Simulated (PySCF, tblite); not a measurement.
**C2H12N2SeSi2: geometry, infrared bands and NMR shifts**

Aim: predict the infrared bands and NMR shifts of C2H12N2SeSi2 (`CC[Si](N)(N)[Se][SiH3]`).

Programs: tblite 0.8.0 and PySCF 2.14.0, with density-fitted response routines of our own. Each step states its level of theory. These are calculated values for one molecule in the gas phase, unless marked as measured. Atoms are numbered from 0 throughout.

### Step 1. Starting geometry

19 atoms, charge 0, multiplicity 1; geometry from: force field or distance geometry start.

Bonds of the start (Å): C0–C1 1.53, C1–Si2 1.89, Si2–N3 1.78, Si2–N4 1.79, Si2–Se5 2.23, Se5–Si6 2.26, C0–H7 1.12, C0–H8 1.11, C0–H9 1.11, C1–H10 1.10, C1–H11 1.12, N3–H12 1.04, N3–H13 1.05, N4–H14 1.03, N4–H15 1.04, Si6–H16 1.47, Si6–H17 1.49, Si6–H18 1.47.

### Step 2. Geometry optimisation with GFN2-xTB

Job settings and geometry (Å):

```
{"job": {"kind": "relax", "xc": "GFN2-xTB", "basis": "xTB"}, "charge": 0, "multiplicity": 1}
C     -1.848800    -1.411700     0.686600
C     -1.864100     0.110700     0.503100
Si    -0.107100     0.727600     0.189800
N      0.064100     0.806300    -1.584600
N     -0.076100     2.416300     0.787500
Se     1.285300    -0.653700     1.249400
Si     3.254800    -1.030200     0.205600
H     -1.068700    -1.699800     1.435100
H     -1.576600    -1.928900    -0.254700
H     -2.838300    -1.781500     1.041700
H     -2.514000     0.351300    -0.353600
H     -2.308900     0.616200     1.401100
H     -0.610700     1.485300    -1.997200
H     -0.024100    -0.129800    -2.041200
H     -0.523600     2.550800     1.704200
H     -0.364900     3.109200     0.074100
H      3.042000    -1.590300    -1.137000
H      3.961900    -2.099100     0.962900
H      4.108000     0.160500     0.150000
```

The run is started by

```console
> OMP_NUM_THREADS=1 python probes_run.py task.json out
```

The driver reads the jobs from task.json and runs them one after another.

The log of the run:

```text
step      E/eV     max force
  0    -624.00565    2.560
  1    -624.22690    1.200
  2    -624.31600    0.528
  3    -624.33193    0.445
  4    -624.36731    0.384
  5    -624.38245    0.434
  6    -624.41249    0.419
  7    -624.42926    0.375
  8    -624.44698    0.382
  9    -624.46381    0.460
 10    -624.48339    0.527
 11    -624.50215    0.471
 12    -624.51749    0.313
 13    -624.52906    0.268
 14    -624.54026    0.318
 15    -624.54923    0.260
 16    -624.55369    0.202
 17    -624.55616    0.187
 18    -624.55892    0.152
 19    -624.56243    0.148
 20    -624.56611    0.135
 21    -624.56897    0.126
 22    -624.57123    0.121
 23    -624.57383    0.121
 24    -624.57781    0.147
 25    -624.58313    0.199
 26    -624.58860    0.218
 27    -624.59257    0.169
 28    -624.59529    0.118
 29    -624.59766    0.135
 30    -624.60092    0.156
 31    -624.60429    0.156
 32    -624.60775    0.170
 33    -624.61110    0.168
 34    -624.61514    0.181
 35    -624.62036    0.188
 36    -624.62493    0.129
 37    -624.62733    0.143
 38    -624.62903    0.131
 39    -624.63087    0.104
 40    -624.63239    0.092
 41    -624.63347    0.072
 42    -624.63437    0.066
 43    -624.63561    0.091
 44    -624.63715    0.105
 45    -624.63854    0.090
 46    -624.63944    0.074
 47    -624.64021    0.081
 48    -624.64138    0.088
 49    -624.64324    0.130
 50    -624.64525    0.120
 51    -624.64690    0.083
 52    -624.64822    0.074
 53    -624.64949    0.074
 54    -624.65060    0.081
 55    -624.65130    0.047
 56    -624.65167    0.037
 57    -624.65197    0.039
 58    -624.65240    0.051
 59    -624.65301    0.075
 60    -624.65375    0.078
 61    -624.65452    0.060
 62    -624.65526    0.065
 63    -624.65608    0.072
 64    -624.65713    0.106
 65    -624.65872    0.127
 66    -624.66075    0.107
 67    -624.66307    0.101
 68    -624.66464    0.194
 69    -624.66598    0.154
 70    -624.66600    0.298
 71    -624.66842    0.087
 72    -624.66967    0.076
 73    -624.67185    0.082
 74    -624.67312    0.088
 75    -624.67474    0.112
 76    -624.67702    0.132
 77    -624.67739    0.229
 78    -624.67974    0.080
 79    -624.68049    0.093
 80    -624.68156    0.077
 81    -624.68222    0.066
 82    -624.68319    0.075
 83    -624.68382    0.048
 84    -624.68413    0.092
 85    -624.68454    0.049
 86    -624.68517    0.045
 87    -624.68578    0.056
 88    -624.68625    0.051
 89    -624.68656    0.042
 90    -624.68685    0.042
 91    -624.68717    0.035
 92    -624.68739    0.029
 93    -624.68755    0.027
 94    -624.68773    0.028
 95    -624.68801    0.051
 96    -624.68843    0.065
 97    -624.68906    0.064
 98    -624.68953    0.032
 99    -624.68966    0.032
100    -624.68987    0.034
101    -624.69012    0.038
102    -624.69033    0.033
103    -624.69053    0.044
104    -624.69080    0.045
105    -624.69108    0.052
106    -624.69143    0.045
107    -624.69168    0.039
108    -624.69189    0.033
109    -624.69204    0.031
110    -624.69242    0.039
111    -624.69282    0.045
112    -624.69324    0.044
113    -624.69328    0.097
114    -624.69363    0.044
115    -624.69376    0.032
116    -624.69397    0.037
117    -624.69428    0.044
118    -624.69450    0.049
119    -624.69483    0.046
120    -624.69513    0.042
121    -624.69541    0.034
122    -624.69566    0.045
123    -624.69585    0.049
124    -624.69612    0.036
125    -624.69638    0.033
126    -624.69659    0.034
127    -624.69684    0.039
128    -624.69718    0.046
129    -624.69768    0.064
130    -624.69836    0.069
131    -624.69914    0.070
132    -624.69992    0.082
133    -624.70057    0.087
134    -624.70092    0.080
135    -624.70147    0.077
136    -624.70197    0.066
137    -624.70300    0.063
138    -624.70357    0.064
139    -624.70442    0.087
140    -624.70530    0.074
141    -624.70588    0.125
142    -624.70662    0.128
143    -624.70741    0.074
144    -624.70880    0.140
145    -624.70966    0.094
146    -624.71016    0.117
147    -624.71055    0.117
148    -624.71097    0.104
149    -624.71190    0.085
150    -624.71284    0.088
151    -624.71353    0.066
152    -624.71390    0.107
153    -624.71447    0.061
154    -624.71535    0.091
155    -624.71662    0.081
156    -624.71829    0.116
157    -624.71997    0.113
158    -624.72283    0.131
159    -624.72635    0.111
160    -624.71240    0.993
161    -624.72889    0.147
162    -624.72966    0.088
163    -624.73056    0.079
164    -624.73123    0.128
165    -624.73176    0.141
166    -624.73337    0.122
167    -624.73456    0.112
168    -624.73615    0.108
169    -624.73787    0.088
170    -624.73976    0.183
171    -624.73516    0.513
172    -624.74255    0.095
173    -624.74375    0.083
174    -624.74660    0.175
175    -624.74815    0.143
176    -624.75078    0.108
177    -624.75211    0.099
178    -624.75339    0.065
179    -624.75398    0.088
180    -624.75434    0.076
181    -624.75466    0.083
182    -624.75496    0.089
183    -624.75532    0.072
184    -624.75561    0.052
185    -624.75600    0.040
186    -624.75636    0.041
187    -624.75665    0.045
188    -624.75684    0.039
189    -624.75700    0.028
190    -624.75717    0.028
191    -624.75735    0.043
192    -624.75754    0.030
193    -624.75774    0.032
194    -624.75794    0.029
195    -624.75809    0.031
196    -624.75821    0.023
197    -624.75829    0.027
198    -624.75835    0.025
199    -624.75840    0.020
200    -624.75844    0.016
201    -624.75847    0.014
202    -624.75850    0.015
203    -624.75855    0.021
204    -624.75860    0.028
205    -624.75866    0.031
206    -624.75871    0.029
207    -624.75875    0.025
208    -624.75879    0.018
209    -624.75883    0.014
210    -624.75886    0.016
211    -624.75891    0.021
212    -624.75896    0.025
213    -624.75904    0.025
214    -624.75912    0.021
215    -624.75922    0.017
216    -624.75933    0.019
217    -624.75945    0.020
218    -624.75955    0.017
219    -624.75962    0.018
220    -624.75967    0.018
221    -624.75971    0.015
222    -624.75976    0.012
223    -624.75980    0.010
224    -624.75985    0.014
225    -624.75989    0.016
226    -624.75993    0.017
227    -624.75997    0.012
228    -624.76000    0.011
229    -624.76003    0.013
230    -624.76004    0.011
231    -624.76006    0.010
232    -624.76008    0.007
```

Along the way: (not every step is listed)

| step | energy from step 0 (eV) | largest force (eV/Å) |
| --- | --- | --- |
| 0 | 0.0000 | 2.5601 |
| 1 | -0.2213 | 1.1995 |
| 2 | -0.3104 | 0.5275 |
| 3 | -0.3263 | 0.4447 |
| 4 | -0.3617 | 0.3845 |
| 5 | -0.3768 | 0.4339 |
| 6 | -0.4068 | 0.4192 |
| 7 | -0.4236 | 0.3746 |
| 8 | -0.4413 | 0.3822 |
| 29 | -0.5920 | 0.1346 |
| 50 | -0.6396 | 0.1196 |
| 71 | -0.6628 | 0.0874 |
| 92 | -0.6817 | 0.0293 |
| 113 | -0.6876 | 0.0973 |
| 134 | -0.6953 | 0.0803 |
| 155 | -0.7110 | 0.0811 |
| 176 | -0.7451 | 0.1080 |
| 197 | -0.7526 | 0.0272 |
| 218 | -0.7539 | 0.0168 |
| 227 | -0.7543 | 0.0117 |
| 228 | -0.7544 | 0.0110 |
| 229 | -0.7544 | 0.0133 |
| 230 | -0.7544 | 0.0112 |
| 231 | -0.7544 | 0.0099 |
| 232 | -0.7544 | 0.0068 |

Close pairs (by a distance rule), those that changed most:

| bond | before (Å) | after (Å) | change (Å) |
| --- | --- | --- | --- |
| Si2–Se5 | 2.229 | 2.344 | +0.114 |
| Si2–N4 | 1.792 | 1.724 | -0.067 |
| Si2–N3 | 1.784 | 1.726 | -0.058 |
| N3–H13 | 1.045 | 1.007 | -0.038 |
| N3–H12 | 1.042 | 1.007 | -0.035 |
| Si6–H17 | 1.489 | 1.456 | -0.033 |
| C1–H11 | 1.122 | 1.090 | -0.032 |
| C0–H7 | 1.119 | 1.089 | -0.030 |

The final coordinates are the input of the step that follows.

### Step 3. Infrared spectrum with GFN2-xTB

Job settings and geometry (Å):

```
{"job": {"kind": "ir", "xc": "GFN2-xTB", "basis": "xTB"}, "charge": 0, "multiplicity": 1}
C     -2.336225    -1.361108     0.361100
C     -1.955236     0.062594     0.745700
Si    -0.187297     0.508487     0.192912
N      0.292864     0.243269    -1.443966
N      0.048077     2.201023     0.422133
Se     1.237997    -0.872442     1.439743
Si     3.192180    -0.503659     0.360794
H     -1.624436    -2.067051     0.786139
H     -2.336051    -1.481624    -0.720489
H     -3.327785    -1.612679     0.732321
H     -2.655829     0.766648     0.297793
H     -2.039203     0.169962     1.827157
H     -0.162812     0.793002    -2.154093
H      0.383378    -0.711953    -1.750756
H      0.930286     2.586671     0.125438
H     -0.212451     2.595116     1.311421
H      3.195736    -1.234708    -0.902199
H      4.212465    -1.001246     1.272047
H      3.334539     0.928950     0.119669
```

The log of the run:

```text
mode    cm-1     km/mol
  1      16.1      1.34
  2      45.3      0.21
  3      70.2      0.22
  4      79.2      1.11
  5     112.3      0.67
  6     134.2      2.66
  7     151.7      6.24
  8     176.7      9.68
  9     193.9      5.90
 10     198.3      9.12
 11     233.5     10.41
 12     247.0      2.73
 13     311.0     62.19
 14     326.8     12.36
 15     380.2     27.95
 16     518.7     51.96
 17     534.7     61.77
 18     552.3     94.24
 19     573.1    307.01
 20     665.0     77.05
 21     732.0    103.86
 22     755.1    445.89
 23     764.5    354.52
 24     777.1    151.02
 25     797.5     74.35
 26     808.0     79.36
 27     888.9    249.39
 28     923.8    171.56
 29     979.8     38.15
 30    1021.9     15.11
 31    1079.6      9.44
 32    1237.9      7.57
 33    1284.2      8.18
 34    1416.4      1.38
 35    1472.1      3.27
 36    1498.1     84.36
 37    1505.0     26.30
 38    1505.4     10.05
 39    1510.6      1.57
 40    2278.6    300.04
 41    2286.1    209.02
 42    2322.5    215.17
 43    2985.0     38.41
 44    2994.3     19.61
 45    3017.4     58.08
 46    3020.5     49.57
 47    3027.6     31.38
 48    3468.8      6.80
 49    3470.0      4.17
 50    3507.5      2.37
 51    3508.1      2.33
```

Which atoms move in the most intense modes:

| cm⁻¹ | km/mol | atoms |
| --- | --- | --- |
| 573 | 307.0 | H14 37 %, H15 37 %, N4 21 % |
| 755 | 445.9 | H17 45 %, H18 40 % |
| 764 | 354.5 | H17 50 %, H16 34 % |
| 889 | 249.4 | Si2 36 %, N4 23 %, H14 14 %, N3 13 % |
| 924 | 171.6 | Si2 41 %, N3 21 %, N4 18 % |
| 2279 | 300.0 | H18 81 %, H16 15 % |
| 2286 | 209.0 | H16 82 %, H18 16 % |
| 2322 | 215.2 | H17 97 % |

### Step 4. NMR shieldings: PBE0/pcSseg-1

The job, as its differences from that of step 3:

```diff
@@ -1,2 +1,2 @@
-{"job": {"kind": "ir", "xc": "GFN2-xTB", "basis": "xTB"}, "charge": 0, "multiplicity": 1}
+{"job": {"kind": "nmr", "xc": "PBE0", "basis": "pcSseg-1"}, "charge": 0, "multiplicity": 1}
 C     -2.336225    -1.361108     0.361100
```

Method: GIAO PBE0/pcSseg-1 NMR shielding, non-relativistic, gas phase.

The log of the run:

```text
coarse grid: 70424 points
cycle   1  E = -3172.4555945028  dE = -5.617e-01  |g| = 8.750e-01  |ddm| = 4.000e+00
cycle   2  E = -3172.4240750799  dE =  3.152e-02  |g| = 7.993e-01  |ddm| = 1.112e+00
cycle   3  E = -3172.5422462125  dE = -1.182e-01  |g| = 1.819e-01  |ddm| = 7.633e-01
cycle   4  E = -3172.5490512263  dE = -6.805e-03  |g| = 3.632e-02  |ddm| = 1.969e-01
cycle   5  E = -3172.5493717292  dE = -3.205e-04  |g| = 1.408e-02  |ddm| = 5.421e-02
cycle   6  E = -3172.5494131493  dE = -4.142e-05  |g| = 1.162e-03  |ddm| = 1.311e-02
cycle   7  E = -3172.5494133563  dE = -2.070e-07  |g| = 6.056e-04  |ddm| = 1.973e-03
final grid: 145792 points
cycle   8  E = -3172.5494315829  dE = -1.084e-08  |g| = 8.142e-04  |ddm| = 3.110e-03
cycle   9  E = -3172.5494314573  dE =  1.256e-07  |g| = 1.067e-03  |ddm| = 2.151e-03
cycle  10  E = -3172.5494317690  dE = -3.118e-07  |g| = 3.527e-05  |ddm| = 1.223e-03
cycle  11  E = -3172.5494317694  dE = -3.220e-10  |g| = 9.310e-06  |ddm| = 4.656e-05
converged SCF energy = -3172.5494317694

GIAO shielding tensors (ppm)
atom      isotropic    diamagn.    paramagn.     s11        s22        s33       span
  0 C      177.814     247.436     -69.622    172.487    174.580    186.374     13.886
  1 C      171.033     256.278     -85.245    163.098    168.653    181.348     18.250
  2 Si     336.681     880.770    -544.088    311.865    318.464    379.715     67.850
  3 N      238.340     321.020     -82.679    198.802    246.242    269.977     71.175
  4 N      232.767     319.423     -86.656    208.745    230.492    259.063     50.318
  5 Se    2320.235    3007.746    -687.511   2102.000   2211.680   2647.025    545.025
  6 Si     415.981     879.948    -463.967    382.155    411.394    454.394     72.238
  7 H       30.433      31.307      -0.873     24.250     32.162     34.888     10.638
  8 H       30.827      30.949      -0.122     26.140     29.538     36.803     10.662
  9 H       30.460      28.047       2.414     25.166     27.377     38.838     13.672
 10 H       30.931      31.924      -0.993     25.625     29.663     37.503     11.879
 11 H       30.939      32.564      -1.625     27.146     29.585     36.087      8.941
 12 H       31.202      32.485      -1.284     24.015     25.728     43.861     19.846
 13 H       31.009      34.287      -3.278     24.702     28.208     40.116     15.414
 14 H       30.222      32.071      -1.849     23.111     27.170     40.384     17.273
 15 H       31.354      31.662      -0.308     24.752     27.314     41.997     17.245
 16 H       27.045      29.352      -2.307     22.236     25.121     33.779     11.544
 17 H       27.165      28.599      -1.433     22.659     24.462     34.374     11.715
 18 H       26.980      29.453      -2.473     22.441     25.607     32.893     10.452
```

Run time: 82 s. Hardware: 1 thread of Arm Neoverse N1, shared host; peak memory 1.1 GiB.

Shifts follow as δ = σ(reference) − σ, with reference shieldings (ppm) from runs at the same level and on the same kind of geometry: 1H TMS 31.72, 13C TMS 186.9, 29Si TMS 349.2, 15N NH3 267.7, 77Se Me2Se 1758. The references are single molecules in the gas phase, so shifts against H2O, NH3, PH3, H3PO4 or CFCl3 are not on the usual liquid scales and can be off by tens of ppm. Atoms listed in one row are averaged.

| atoms | environment | σ (ppm) | δ (ppm) |
| --- | --- | --- | --- |
| C1 | sp3 CH2 bonded to Si | 171.0 | 15.9 |
| C0 | methyl carbon | 177.8 | 9.1 |
| H16, H17, H18 | hydrogen on a silicon bonded to Se | 27.06 | 4.65 |
| H7, H8, H9 | hydrogen on a methyl carbon | 30.57 | 1.14 |
| H10, H11 | hydrogen on an sp3 CH2 bonded to Si | 30.93 | 0.78 |
| H12, H13, H14, H15 | hydrogen on a nitrogen bonded to Si | 30.95 | 0.77 |
| Si2 | silicon bonded to C, 2 N, Se | 336.7 | 12.5 |
| Si6 | silicon bonded to Se, 3 H | 416.0 | -66.8 |
| N3, N4 | nitrogen bonded to Si, 2 H | 235.6 | 32.2 |
| Se5 | selenium bonded to 2 Si | 2320 | -562 |

The run also stored atomic charges by several schemes (e):

| atoms | Mulliken | IAO | Hirshfeld | ESP fit |
| --- | --- | --- | --- | --- |
| C0 | -0.30 | -0.41 | -0.12 | -0.27 |
| C1 | -0.58 | -0.56 | -0.16 | 0.08 |
| Si2 | 1.10 | 1.14 | 0.41 | 0.58 |
| N3, N4 | -0.62 | -0.84 | -0.31 | -0.91 |
| Se5 | -0.69 | -0.42 | -0.18 | -0.37 |
| Si6 | 0.52 | 0.50 | 0.26 | 0.25 |

Mayer bond orders: C0–C1 1.05, C1–Si2 0.89, Si2–N3 1.01, Si2–N4 1.08, Si2–Se5 0.83, Se5–Si6 0.95.

### Step 5. What came out

```
                                                               quantity                       value
                              strongest single infrared mode (GFN2-xTB)        755 cm⁻¹, 446 km/mol
                                           zero-point energy (GFN2-xTB)               89.2 kcal/mol
                                 13C shifts against TMS (PBE0/pcSseg-1)               15.9, 9.1 ppm
 1H shifts against TMS (PBE0/pcSseg-1, means over atoms taken as alike)  4.65, 1.14, 0.78, 0.77 ppm
                                29Si shifts against TMS (PBE0/pcSseg-1)             12.5, -66.8 ppm
15N shifts against NH3 (PBE0/pcSseg-1, means over atoms taken as alike)                    32.2 ppm
                              77Se shifts against Me2Se (PBE0/pcSseg-1)                    -562 ppm
```

What this shows: Relaxing lowered the energy by 0.754 eV in 232 steps; the close pair that moved most is Si2–Se5, from 2.229 to 2.344 Å. No mode is imaginary among the 51: a minimum at this level. The strongest single mode, at 755 cm⁻¹, moves mainly H17 and H18. Unscaled tight-binding wavenumbers are off by several per cent, some by more. Its intensities can rank the bands wrongly. At PBE0/pcSseg-1: The widest tensor belongs to Se5: span 545 ppm, with a paramagnetic part of -688 ppm. Spin-orbit coupling is left out, which matters for shieldings and couplings at and beside the heavy atoms.
